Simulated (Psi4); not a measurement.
**PBE0/def2-SVP run of CH3BF3Ge+ (SMILES [CH3][Ge+]([F])[B](F)F)**

Aim: the vertical ionisation energy of CH3BF3Ge+ at PBE0/def2-SVP, from 2 runs. 

Program for the calculation: Psi4 1.11.

2 further runs of the same task are left out: 2 set aside as unsound or not needed.

### 1 The system as given

The species is CH3BF3Ge+ (9 atoms), meant as a singlet with charge +1. SMILES: `[CH3][Ge+]([F])[B](F)F`. Geometry: a GFN2-xTB relaxation, a rough one for these elements and not checked as a minimum.

Bond lengths: C1–Ge2 2.003 Å, Ge2–F3 1.729 Å, Ge2–B4 2.228 Å, B4–F5 1.274 Å, B4–F6 1.276 Å, C1–H7 1.092 Å, C1–H8 1.097 Å, C1–H9 1.097 Å. Some angles: C1–Ge2–F3 103.8°, C1–Ge2–B4 154.9°, F3–Ge2–B4 101.3°, Ge2–B4–F5 115.3°, Ge2–B4–F6 119.5°, F5–B4–F6 125.2°, Ge2–C1–H7 111.8°, Ge2–C1–H8 107.1°, Ge2–C1–H9 107.2°, H7–C1–H8 110.9°.

### 2 Energy and forces at PBE0/def2-SVP

Contents of ch3bf3ge.py:

```python
import psi4

psi4.set_memory('1600 MB')
psi4.set_num_threads(1)
psi4.set_output_file('run.log', False)

molecule = psi4.geometry("""
1 1
C     -1.827570    -0.232630    -0.019740
Ge     0.127990     0.202360    -0.000590
F      0.165210     1.931220    -0.020140
B      2.303130    -0.280720     0.029180
F      3.084040     0.724700     0.087070
F      2.676590    -1.500590    -0.012720
H     -2.003290    -1.308940    -0.075000
H     -2.263930     0.280640    -0.885140
H     -2.262170     0.183950     0.897070
units angstrom
symmetry c1
""")

options = {'basis': 'def2-SVP', 'puream': True, 'e_convergence': 1e-09, 'd_convergence': 1e-08, 'scf_type': 'pk', 'dft_radial_points': 99, 'dft_spherical_points': 590}
psi4.set_options(options)

E, wfn = psi4.gradient('pbe0', return_wfn=True)
psi4.oeprop(wfn, 'MAYER_INDICES', 'QUADRUPOLE', 'MULLIKEN_CHARGES', title='PBE0')
print('gradient / Eh bohr^-1')
print(E.np.round(6))
print(f'energy = {wfn.energy():.10f} Eh')
```

On the command line:

```
$ python ch3bf3ge.py
```

run.log, shortened:

```text
[...]
  Running in c1 symmetry.
[...]
  Nuclear repulsion =  431.116058451647575
[...]
  Multiplicity = 1
[...]
  Nalpha       = 36
  Nbeta        = 36
[...]
    Number of basis functions: 117
[...]
   @RKS iter   1: -2438.80116276869740   -2.60199e+00   1.97021e-02 DIIS/ADIIS
[...]
   @RKS iter  13: -2439.96140232845391   -1.81899e-12   1.36375e-09 DIIS
[...]
  @RKS Final Energy: -2439.96140232845391
   => Energetics <=
    Nuclear Repulsion Energy =            431.1160584516475751
    One-Electron Energy =               -4240.6046686087020134
    Two-Electron Energy =                1460.3291741581062979
    DFT Exchange-Correlation Energy =     -90.8019663295054329
    Empirical Dispersion Energy =           0.0000000000000000
    VV10 Nonlocal Energy =                  0.0000000000000000
    Total Energy =                      -2439.9614023284539144
[...]
  -Total Gradient:
     Atom            X                  Y                   Z
    ------   -----------------  -----------------  -----------------
       1       -0.024609606836     0.002709624608     0.000043261119
       2        0.013364269504    -0.014955992157     0.000337314699
       3       -0.000659240603     0.011754170758    -0.000165267617
       4        0.014930606689     0.001446093580     0.000038678310
       5       -0.000745014126    -0.011448536286    -0.000468399192
       6        0.001245931316     0.012125155807     0.000577009850
       7       -0.000421209044     0.004443447351     0.000132980149
       8       -0.001662110771    -0.003263019812     0.003794728203
       9       -0.001435146412    -0.002798969300    -0.004312441621
[...]
 Multipole Moments:
 ------------------------------------------------------------------------------------
     Multipole            Electronic (a.u.)      Nuclear  (a.u.)        Total (a.u.)
 ------------------------------------------------------------------------------------
 L = 1.  Multiply by 2.5417464519 to convert [e a0] to [Debye]
 Dipole X            :          5.9223845           -7.2708893           -1.3485048
 Dipole Y            :          0.4547686           -1.5216615           -1.0668929
 Dipole Z            :          0.0670581           -0.0661785            0.0008797
 Magnitude           :                                                    1.7195134
 L = 2.  Multiply by 1.3450342976 to convert [e a0^2] to [Debye ang]
 Quadrupole XX       :       -646.5358162          627.1120983          -19.4237179
 Quadrupole XY       :         75.2379959          -74.0123236            1.2256723
[...]
  Mulliken Charges: (a.u.)
   Center  Symbol    Alpha    Beta     Spin     Total
       1     C     3.15245  3.15245  0.00000 -0.30491
       2    GE    15.61032 15.61032  0.00000  0.77936
       3     F     4.65414  4.65414  0.00000 -0.30828
       4     B     2.35895  2.35895  0.00000  0.28209
       5     F     4.48187  4.48187  0.00000  0.03627
       6     F     4.48786  4.48786  0.00000  0.02429
       7     H     0.42237  0.42237  0.00000  0.15526
       8     H     0.41584  0.41584  0.00000  0.16833
       9     H     0.41620  0.41620  0.00000  0.16760
   Total alpha = 36.00000, Total beta = 36.00000, Total charge =  1.00000
[...]
```

The script printed:

```text
gradient / Eh bohr^-1
[[-2.4610e-02  2.7100e-03  4.3000e-05]
 [ 1.3364e-02 -1.4956e-02  3.3700e-04]
 [-6.5900e-04  1.1754e-02 -1.6500e-04]
 [ 1.4931e-02  1.4460e-03  3.9000e-05]
 [-7.4500e-04 -1.1449e-02 -4.6800e-04]
 [ 1.2460e-03  1.2125e-02  5.7700e-04]
 [-4.2100e-04  4.4430e-03  1.3300e-04]
 [-1.6620e-03 -3.2630e-03  3.7950e-03]
 [-1.4350e-03 -2.7990e-03 -4.3120e-03]]
energy = -2439.9614023285 Eh
```

It took 59 s on 1 thread of Intel Xeon Platinum 8259CL at 2.50GHz (Skylake/Cascade Lake), shared host; peak memory 0.72 GiB.

### 3 Doublet [CH3BF3Ge]2+

Contents of ch3bf3ge.inp:

```
memory 1600 mb

molecule {
  2 2
  C     -1.827570    -0.232630    -0.019740
  Ge     0.127990     0.202360    -0.000590
  F      0.165210     1.931220    -0.020140
  B      2.303130    -0.280720     0.029180
  F      3.084040     0.724700     0.087070
  F      2.676590    -1.500590    -0.012720
  H     -2.003290    -1.308940    -0.075000
  H     -2.263930     0.280640    -0.885140
  H     -2.262170     0.183950     0.897070
  symmetry c1
  no_reorient
  no_com
}

set reference uks
set puream true
set e_convergence 1e-09
set d_convergence 1e-08
set scf_type pk
set dft_radial_points 99
set dft_spherical_points 590
set maxiter 100

gradient('pbe0/def2-SVP')
```

On the command line:

```
$ psi4 -i ch3bf3ge.inp -o ch3bf3ge.out -n 1
```

ch3bf3ge.out, shortened:

```text
[...]
  Running in c1 symmetry.
[...]
  Nuclear repulsion =  431.116058451647575
[...]
  Multiplicity = 2
[...]
  Nalpha       = 36
  Nbeta        = 35
[...]
    Number of basis functions: 117
[...]
   @UKS iter   1: -2438.17499341900429   -1.97582e+00   1.97597e-02 ADIIS/DIIS
[...]
   @UKS iter  17: -2439.33598670773790   -2.72848e-12   6.23372e-09 DIIS
[...]
   @S^2 Observed:                7.601256172E-01
[...]
  @UKS Final Energy: -2439.33598670773790
   => Energetics <=
    Nuclear Repulsion Energy =            431.1160584516475751
    One-Electron Energy =               -4222.5276276933491317
    Two-Electron Energy =                1442.5665138219235359
    DFT Exchange-Correlation Energy =     -90.4909312879601515
    Empirical Dispersion Energy =           0.0000000000000000
    VV10 Nonlocal Energy =                  0.0000000000000000
    Total Energy =                      -2439.3359867077379022
[...]
 Multipole Moments:
 ------------------------------------------------------------------------------------
     Multipole            Electronic (a.u.)      Nuclear  (a.u.)        Total (a.u.)
 ------------------------------------------------------------------------------------
 L = 1.  Multiply by 2.5417464519 to convert [e a0] to [Debye]
 Dipole X            :        -96.7261293           97.2246706            0.4985413
 Dipole Y            :        -25.5824101           25.0006231           -0.5817870
 Dipole Z            :         -0.8029845            0.8190073            0.0160228
 Magnitude           :                                                    0.7663395
[...]
  -Total Gradient:
     Atom            X                  Y                   Z
    ------   -----------------  -----------------  -----------------
       1        0.028558573783     0.016970189808     0.000466218559
       2        0.024410138268    -0.046023047816     0.000730026111
       3       -0.003150146908     0.027982584728    -0.000353332283
       4       -0.077654717283     0.018810804443    -0.001115596907
       5        0.028734070378    -0.006393069770     0.000296026160
       6        0.028408892526    -0.004064385221     0.000496063639
       7       -0.009538785265     0.012216764506     0.000539654384
       8       -0.010033173343    -0.010578952828     0.014065230316
       9       -0.009725098217    -0.008909175485    -0.015146356346
[...]
```

Run time: 1.7 min. Hardware: 1 thread of Intel Xeon Platinum 8259CL at 2.50GHz (Skylake/Cascade Lake), shared host; peak memory 0.72 GiB.

### 4 What came out

Level: PBE0/def2-SVP.

| quantity | value |
| --- | --- |
| singlet CH3BF3Ge+: total energy | -2439.96140 Eh |
| singlet CH3BF3Ge+: HOMO energy | -14.79 eV |
| singlet CH3BF3Ge+: LUMO energy | -9.06 eV |
| singlet CH3BF3Ge+: HOMO–LUMO gap | 5.73 eV |
| singlet CH3BF3Ge+: largest force on an atom | 1.273 eV/Å |
| doublet [CH3BF3Ge]2+: total energy | -2439.33599 Eh |
| doublet [CH3BF3Ge]2+: HOMO energy (highest over α and β) | -22.08 eV |
| doublet [CH3BF3Ge]2+: LUMO energy (lowest over α and β) | -19.23 eV |
| doublet [CH3BF3Ge]2+: ⟨S²⟩ | 0.760 |
| doublet [CH3BF3Ge]2+: largest force on an atom | 4.109 eV/Å |
| vertical ionisation energy (to the doublet dication) | 17.018 eV |

**Reading.** Removing an electron at fixed nuclei costs 17.02 eV (392 kcal/mol). The largest force (singlet CH3BF3Ge+) is 1.27 eV/Å: the shape isn't a stationary point for this species at this level. −ε(HOMO) before ionisation, 14.79 eV, is 2.23 eV below this ionisation energy. Mulliken charges (singlet CH3BF3Ge+) run from -0.31 on F3 to +0.78 on Ge2; they depend strongly on the basis.
